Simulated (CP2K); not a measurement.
# C2H5FSi (SMILES C=C[SiH2]F) at IPEA1-xTB

Aim: the energy change on altering one bond length of C2H5FSi at IPEA1-xTB, from 2 runs. 

Program for the calculation: CP2K 2026.2.

3 further runs of the same task are left out: 3 set aside as unsound or not needed.

### 1 The molecule

C2H5FSi: 9 atoms, total charge 0, spin state singlet. SMILES: `C=C[SiH2]F`. The coordinates come from a GFN2-xTB relaxation. This is one conformer, not always the lowest.

Bond lengths: C1–C2 1.324 Å, C2–Si3 1.878 Å, Si3–F4 1.613 Å, C1–H5 1.080 Å, C1–H6 1.078 Å, C2–H7 1.085 Å, Si3–H8 1.457 Å, Si3–H9 1.457 Å. Some angles: C1–C2–Si3 125.1°, C2–Si3–F4 105.9°, C1–C2–H7 118.2°, Si3–C2–H7 116.8°, C2–C1–H5 122.6°, C2–C1–H6 121.8°, C2–Si3–H8 113.2°, C2–Si3–H9 113.2°, F4–Si3–H8 104.8°, F4–Si3–H9 104.9°.

### 2 Energy and gradient at IPEA1-xTB

The input, gas.inp:

```
&GLOBAL
  PROJECT gas
  RUN_TYPE ENERGY_FORCE
  PRINT_LEVEL MEDIUM
&END GLOBAL

&FORCE_EVAL
  METHOD QUICKSTEP
  &DFT
    &QS
      METHOD XTB
      EPS_DEFAULT 1.0E-10
      &XTB
        GFN_TYPE TBLITE
        &TBLITE
          METHOD IPEA1
        &END TBLITE
        CHECK_ATOMIC_CHARGES F
      &END XTB
    &END QS
    &POISSON
      PERIODIC NONE
      POISSON_SOLVER ANALYTIC
    &END POISSON
    &SCF
      SCF_GUESS ATOMIC
      EPS_SCF 1.0E-06
      MAX_SCF 150
      ADDED_MOS 2
      &DIAGONALIZATION
        ALGORITHM STANDARD
      &END DIAGONALIZATION
      &MIXING
        METHOD DIRECT_P_MIXING
        ALPHA 0.4
      &END MIXING
      &SMEAR ON
        METHOD FERMI_DIRAC
        ELECTRONIC_TEMPERATURE [K] 300
      &END SMEAR
    &END SCF
    &PRINT
      &MOMENTS
        PERIODIC F
        REFERENCE COM
        MAX_MOMENT 1
      &END MOMENTS
      &MO ON
        ENERGIES T
        OCCUPATION_NUMBERS T
        NDIGITS 6
        &EACH
          QS_SCF 0
        &END EACH
        ADD_LAST NUMERIC
      &END MO
      &HIRSHFELD OFF
      &END HIRSHFELD
    &END PRINT
  &END DFT
  &SUBSYS
    &CELL
      ABC 16.5 15.6 14.4
      PERIODIC NONE
    &END CELL
    &COORD
      C     -1.426000     0.689040    -0.168520
      C     -0.192060     0.602920     0.304540
      Si     1.012320    -0.787920    -0.070940
      F      2.367080    -0.424430     0.724720
      H     -2.086270     1.507730     0.074810
      H     -1.835590    -0.061190    -0.825780
      H      0.161070     1.391590     0.960160
      H      0.593560    -2.072690     0.473190
      H      1.405890    -0.845060    -1.472180
    &END COORD
    &TOPOLOGY
      &CENTER_COORDINATES
      &END CENTER_COORDINATES
    &END TOPOLOGY
  &END SUBSYS
  &PRINT
    &FORCES ON
    &END FORCES
  &END PRINT
&END FORCE_EVAL
```

Launch:

```sh
$ OMP_NUM_THREADS=1 cp2k.psmp -i gas.inp -o gas.out
```

The program printed:

```text
CP2K| version string:                                       CP2K version 2026.2
[...]
 GLOBAL| Method name                                                        CP2K
[...]
 GLOBAL| Run type                                                   ENERGY_FORCE
[...]
                             - Atoms:                                          9
[...]
                             - Spherical basis functions:                     34
[...]
 Number of electrons:                                                         24
[...]
  *** SCF run converged in    14 steps ***
[...]
  Fermi energy:                                                -0.27606621321517
[...]
 TB_DIPOLE| Moment [Debye]         -1.75540948       0.39233871      -0.48919326
 TB_DIPOLE| Derivative [a.u.]       0.00000000       0.00000000       0.00000000
[...]
 ENERGY| Total FORCE_EVAL ( QS ) energy [hartree]            -14.975445330973287
 FORCES| Atomic forces [hartree/bohr]
 FORCES|   Atom     x               y               z               |f|
 FORCES|      1 -1.46939021E-02  3.18739872E-03 -4.21680265E-03   1.56157514E-02
 FORCES|      2  2.73923655E-02 -1.41153716E-02  2.54584523E-03   3.09203288E-02
 FORCES|      3  1.16842665E-02 -5.12115037E-03  1.70347667E-03   1.28705127E-02
 FORCES|      4 -1.06604728E-02 -3.00924948E-03 -6.35549423E-03   1.27708093E-02
 FORCES|      5 -5.37475692E-03  2.80062862E-03 -5.72079217E-04   6.08759454E-03
 FORCES|      6 -4.42869965E-03 -1.40945363E-03 -2.73337547E-03   5.39177907E-03
 FORCES|      7 -1.72020124E-03  6.65442607E-03  3.64287577E-03   7.77888311E-03
 FORCES|      8  3.42025155E-03  1.23294224E-02 -7.80465042E-03   1.49875063E-02
 FORCES|      9 -5.61885086E-03 -1.31665074E-03  1.37902043E-02   1.49490732E-02
 FORCES| Sum     3.31332184E-16  3.96817995E-17  1.33573708E-16
 FORCES| Total atomic force                                       3.59440672E-16
[...]
```

It took 0.32 s on 1 thread of Arm Neoverse V1, shared host.

### 3 The distorted shape at the same level

The input, qs.inp:

```
&global
  project_name qs
  run_type ENERGY_FORCE
  print_level MEDIUM
&end global

&force_eval
  method Quickstep
  &dft
    charge 0
    multiplicity 1
    &qs
      method XTB
      eps_default 1.0E-10
      &xtb
        gfn_type TBLITE
        &tblite
          method IPEA1
        &end tblite
        check_atomic_charges F
      &end xtb
    &end qs
    &poisson
      periodic NONE
      poisson_solver ANALYTIC
    &end poisson
    &scf
      scf_guess ATOMIC
      eps_scf 1.0E-06
      max_scf 150
      added_mos 2
      &diagonalization
        algorithm STANDARD
      &end diagonalization
      &mixing
        method DIRECT_P_MIXING
        alpha 0.4
      &end mixing
      &smear ON
        method FERMI_DIRAC
        electronic_temperature [K] 300
      &end smear
    &end scf
    &print
      &moments
        periodic F
        reference COM
        max_moment 1
      &end moments
      &mo ON
        energies T
        occupation_numbers T
        ndigits 6
        &each
          qs_scf 0
        &end each
        add_last NUMERIC
      &end mo
      &hirshfeld OFF
      &end hirshfeld
    &end print
  &end dft
  &subsys
    &cell
      abc [angstrom] 16.3 15.6 14.4
      periodic NONE
    &end cell
    &coord
      C     -1.290552     0.725381    -0.088970
      C     -0.056612     0.639261     0.384090
      Si     1.147768    -0.751579     0.008610
      F      2.367080    -0.424430     0.724720
      H     -1.950822     1.544071     0.154360
      H     -1.700142    -0.024849    -0.746230
      H      0.296518     1.427931     1.039710
      H      0.729008    -2.036349     0.552740
      H      1.541338    -0.808719    -1.392630
    &end coord
    &topology
      &center_coordinates
      &end center_coordinates
    &end topology
  &end subsys
  &print
    &forces ON
    &end forces
  &end print
&end force_eval
```

Launch:

```sh
$ OMP_NUM_THREADS=1 cp2k.psmp -i qs.inp > qs.out 2>&1
```

The program printed:

```text
CP2K| version string:                                       CP2K version 2026.2
[...]
 GLOBAL| Method name                                                        CP2K
[...]
 GLOBAL| Run type                                                   ENERGY_FORCE
[...]
                             - Atoms:                                          9
[...]
                             - Spherical basis functions:                     34
[...]
 Number of electrons:                                                         24
[...]
  *** SCF run converged in    14 steps ***
[...]
  Fermi energy:                                                -0.27143759766606
[...]
 TB_DIPOLE| Moment [Debye]         -1.20093864       0.44453288      -0.22423883
 TB_DIPOLE| Derivative [a.u.]       0.00000000       0.00000000       0.00000000
[...]
 ENERGY| Total FORCE_EVAL ( QS ) energy [hartree]            -14.961968861830391
 FORCES| Atomic forces [hartree/bohr]
 FORCES|   Atom     x               y               z               |f|
 FORCES|      1 -1.54144437E-02  4.70398565E-03 -3.54465439E-03   1.65014281E-02
 FORCES|      2  2.17332877E-02 -1.47192949E-02 -2.12317330E-04   2.62495432E-02
 FORCES|      3 -9.11749051E-02 -3.29721070E-02 -5.88618767E-02   1.13422853E-01
 FORCES|      4  1.06517513E-01  2.79205172E-02  6.21403024E-02   1.26439523E-01
 FORCES|      5 -5.96105354E-03  3.02516335E-03 -6.90788438E-04   6.72033937E-03
 FORCES|      6 -4.27426297E-03 -1.37415479E-03 -2.63879837E-03   5.20777133E-03
 FORCES|      7 -1.40142017E-03  6.54545229E-03  3.70495089E-03   7.65072449E-03
 FORCES|      8 -1.10086645E-03  9.33893252E-03 -9.29595044E-03   1.32227933E-02
 FORCES|      9 -8.92384867E-03 -2.46849434E-03  9.39913232E-03   1.31936435E-02
 FORCES| Sum    -6.07153217E-17 -1.31838984E-16 -1.23165367E-16
 FORCES| Total atomic force                                       1.90361697E-16
[...]
```

It took 0.3 s on 1 thread of Arm Neoverse V1, shared host.

### 4 Results

At IPEA1-xTB:

| quantity | value |
| --- | --- |
| first shape: total energy | -14.97545 Eh |
| first shape: dipole moment (from atomic charges alone) | 1.86 D |
| first shape: HOMO energy | -12.09 eV |
| first shape: LUMO energy | -6.62 eV |
| first shape: HOMO–LUMO gap | 5.47 eV |
| first shape: largest force on an atom | 1.590 eV/Å |
| distorted shape: total energy | -14.96197 Eh |
| distorted shape: dipole moment (from atomic charges alone) | 1.30 D |
| distorted shape: HOMO energy | -11.96 eV |
| distorted shape: LUMO energy | -6.49 eV |
| distorted shape: HOMO–LUMO gap | 5.47 eV |
| distorted shape: largest force on an atom | 6.502 eV/Å |
| energy change with the Si3–F4 bond shortened from 1.613 to 1.451 Å | 0.367 eV |

In words: With the Si3–F4 bond shortened from 1.613 to 1.451 Å the energy rises by 0.37 eV (35.4 kJ/mol). The first shape isn't relaxed at this level, so the change isn't measured from a minimum. The largest force (first shape) is 1.59 eV/Å: the shape isn't a stationary point for this species at this level. The dipole (first shape) comes from point charges on the atoms alone, without atomic dipoles, so it is partial. The dipole (distorted shape) comes from point charges on the atoms alone, without atomic dipoles, so it is partial.
